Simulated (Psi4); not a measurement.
# r2SCAN/def2-SVPD run of ZnH2S (SMILES [SH][ZnH])

What is the energy change on altering one bond length of ZnH2S at r2SCAN/def2-SVPD? 

The calculation is run with Psi4 1.11.

2 further runs of the same task are left out: 1 that didn't finish, 1 set aside as unsound or not needed.

## Step 1: The system as given

ZnH2S has 4 atoms, charge 0, and is taken as a singlet. As SMILES, `[SH][ZnH]`. Geometry: relaxed at PBE0-D4/def2-TZVP.

Bond lengths: S1–Zn2 2.172 Å, S1–H3 1.345 Å, Zn2–H4 1.532 Å. Angles: S1–Zn2–H4 179.1°, Zn2–S1–H3 92.7°.

## Step 2: A single-point energy at r2SCAN/def2-SVPD

File h2szn.inp:

```
memory 1600 MB

molecule mol {
  0 1
  S
  Zn 1 R2
  H 1 R3 2 A3
  H 2 R4 3 A4 1 D4

  R2 = 2.172288
  R3 = 1.344944
  A3 = 92.70208
  R4 = 1.531513
  A4 = 149.86824
  D4 = 179.9952
  symmetry c1
}

set basis def2-SVPD
set reference rks
set puream true
set e_convergence 1e-09
set d_convergence 1e-08
set scf_type pk
set dft_radial_points 99
set dft_spherical_points 590

result, w = energy("r2scan", return_wfn=True)
oeprop(w, "LOWDIN_CHARGES", "QUADRUPOLE", "MULLIKEN_CHARGES")
print_variables()
```

Started as:

```bash
$ psi4 -n 1 h2szn.inp h2szn.out
```

h2szn.out, cut to the lines that bear on the results:

```text
[...]
  Running in c1 symmetry.
[...]
  Nuclear repulsion =  142.095403963268012
[...]
  Multiplicity = 1
[...]
  Nalpha       = 24
  Nbeta        = 24
[...]
    Number of basis functions: 77
[...]
   @RKS iter   1: -2176.27942937986290   -8.54085e-01   3.06190e-02 DIIS/ADIIS
[...]
   @RKS iter  13: -2178.39812233551083   -2.72848e-12   3.40812e-09 DIIS
[...]
    Orbital Energies [Eh]
    ---------------------
    Doubly Occupied:
       1A   -346.761708     2A    -88.519685     3A    -42.098506
       4A    -37.062128     5A    -37.061539     6A    -37.060839
       7A     -7.850757     8A     -5.801115     9A     -5.797540
      10A     -5.793345    11A     -4.808205    12A     -3.184791
      13A     -3.183011    14A     -3.181672    15A     -0.679221
      16A     -0.474615    17A     -0.457408    18A     -0.454371
      19A     -0.452530    20A     -0.452360    21A     -0.371833
      22A     -0.321480    23A     -0.276354    24A     -0.236776
[...]
  @RKS Final Energy: -2178.39812233551083
   => Energetics <=
    Nuclear Repulsion Energy =            142.0954039632680121
    One-Electron Energy =               -3315.5280576052546166
    Two-Electron Energy =                1092.5224226015975546
    DFT Exchange-Correlation Energy =     -97.4878912951218553
    Empirical Dispersion Energy =           0.0000000000000000
    VV10 Nonlocal Energy =                  0.0000000000000000
    Total Energy =                      -2178.3981223355108341
[...]
 Multipole Moments:
 ------------------------------------------------------------------------------------
     Multipole            Electronic (a.u.)      Nuclear  (a.u.)        Total (a.u.)
 ------------------------------------------------------------------------------------
 L = 1.  Multiply by 2.5417464519 to convert [e a0] to [Debye]
 Dipole X            :         -0.0000910            0.0000616           -0.0000294
 Dipole Y            :         -0.9981566            1.2622453            0.2640887
 Dipole Z            :          2.4274602           -2.0154344            0.4120259
 Magnitude           :                                                    0.4893957
 L = 2.  Multiply by 1.3450342976 to convert [e a0^2] to [Debye ang]
 Quadrupole XX       :        -22.3110248            0.0000000          -22.3110247
 Quadrupole XY       :          0.0000135           -0.0000101            0.0000035
[...]
  Mulliken Charges: (a.u.)
   Center  Symbol    Alpha    Beta     Spin     Total
       1     S     8.40862  8.40862  0.00000 -0.81725
       2    ZN    14.74953 14.74953  0.00000  0.50094
       3     H     0.37251  0.37251  0.00000  0.25499
       4     H     0.46934  0.46934  0.00000  0.06133
   Total alpha = 24.00000, Total beta = 24.00000, Total charge = -0.00000
  Lowdin Charges: (a.u.)
   Center  Symbol    Alpha    Beta     Spin     Total
       1     S     8.03573  8.03573  0.00000 -0.07146
       2    ZN    14.66508 14.66508  0.00000  0.66984
[...]
```

It took 27 s on 1 thread of Intel Xeon Platinum 8259CL at 2.50GHz (Skylake/Cascade Lake), shared host; peak memory 0.79 GiB.

## Step 3: The distorted shape

File calc.inp:

```
memory 1.6 GB

molecule geom {
  0 1
  S     -0.957300    -1.728000    -0.255820
  Zn    -1.219000     0.304400    -0.976720
  H      1.019100    -1.144800     1.014800
  H     -1.422400     1.730500    -1.496720
  units angstrom
  symmetry c1
  no_reorient
  no_com
}

set basis def2-SVPD
set puream true
set e_convergence 1e-09
set d_convergence 1e-08
set scf_type pk
set dft_radial_points 99
set dft_spherical_points 590

e, wfn = energy('r2scan', return_wfn=True)
print_variables()
```

Started as:

```bash
$ psi4 -i calc.inp -o calc.out -n 1
```

calc.out, cut to the lines that bear on the results:

```text
[...]
  Running in c1 symmetry.
[...]
  Nuclear repulsion =  137.966004794112678
[...]
  Multiplicity = 1
[...]
  Nalpha       = 24
  Nbeta        = 24
[...]
    Number of basis functions: 77
[...]
   @RKS iter   1: -2175.85344643071039   -6.65474e-01   3.12609e-02 DIIS/ADIIS
[...]
   @RKS iter  15: -2178.27063081859296   -2.31921e-11   1.64504e-09 DIIS
[...]
    Orbital Energies [Eh]
    ---------------------
    Doubly Occupied:
       1A   -346.763204     2A    -88.550110     3A    -42.099987
       4A    -37.063653     5A    -37.062861     6A    -37.062445
       7A     -7.876210     8A     -5.830244     9A     -5.821940
      10A     -5.817520    11A     -4.809424    12A     -3.185884
      13A     -3.183995    14A     -3.183160    15A     -0.646304
      16A     -0.470139    17A     -0.457599    18A     -0.455540
      19A     -0.453178    20A     -0.453128    21A     -0.323944
      22A     -0.299642    23A     -0.277654    24A     -0.237514
[...]
  @RKS Final Energy: -2178.27063081859296
   => Energetics <=
    Nuclear Repulsion Energy =            137.9660047941126777
    One-Electron Energy =               -3307.0370060651948734
    Two-Electron Energy =                1088.1170814020472335
    DFT Exchange-Correlation Energy =     -97.3167109495574607
    Empirical Dispersion Energy =           0.0000000000000000
    VV10 Nonlocal Energy =                  0.0000000000000000
    Total Energy =                      -2178.2706308185929629
[...]
 Multipole Moments:
 ------------------------------------------------------------------------------------
     Multipole            Electronic (a.u.)      Nuclear  (a.u.)        Total (a.u.)
 ------------------------------------------------------------------------------------
 L = 1.  Multiply by 2.5417464519 to convert [e a0] to [Debye]
 Dipole X            :         98.9317427          -98.8139681            0.1177747
 Dipole Y            :         34.3142631          -33.8833563            0.4309067
 Dipole Z            :         63.9894721          -64.0175717           -0.0280996
 Magnitude           :                                                    0.4475948
[...]
```

Run time: 29 s. Hardware: 1 thread of Intel Xeon Platinum 8259CL at 2.50GHz (Skylake/Cascade Lake), shared host; peak memory 0.78 GiB.

## Step 4: Summary of results

Level: r2SCAN/def2-SVPD.

| quantity | value |
| --- | --- |
| first shape: total energy | -2178.39812 Eh |
| first shape: dipole moment | 1.24 D |
| first shape: HOMO energy | -6.44 eV |
| first shape: LUMO energy | -1.13 eV |
| first shape: HOMO–LUMO gap | 5.31 eV |
| distorted shape: total energy | -2178.27063 Eh |
| distorted shape: dipole moment | 1.14 D |
| distorted shape: HOMO energy | -6.46 eV |
| distorted shape: LUMO energy | -5.23 eV |
| distorted shape: HOMO–LUMO gap | 1.24 eV |
| energy change with the S1–H3 bond stretched from 1.345 to 2.421 Å | 3.469 eV |

**Reading.** One bond (distorted shape) is far stretched, which a spin-restricted single reference describes badly; a broken-symmetry solution may lie lower. With the S1–H3 bond stretched from 1.345 to 2.421 Å the energy rises by 3.47 eV (80 kcal/mol). The first shape isn't relaxed at this level, so the change isn't measured from a minimum. A restricted reference can't describe the breaking bond well at this length.
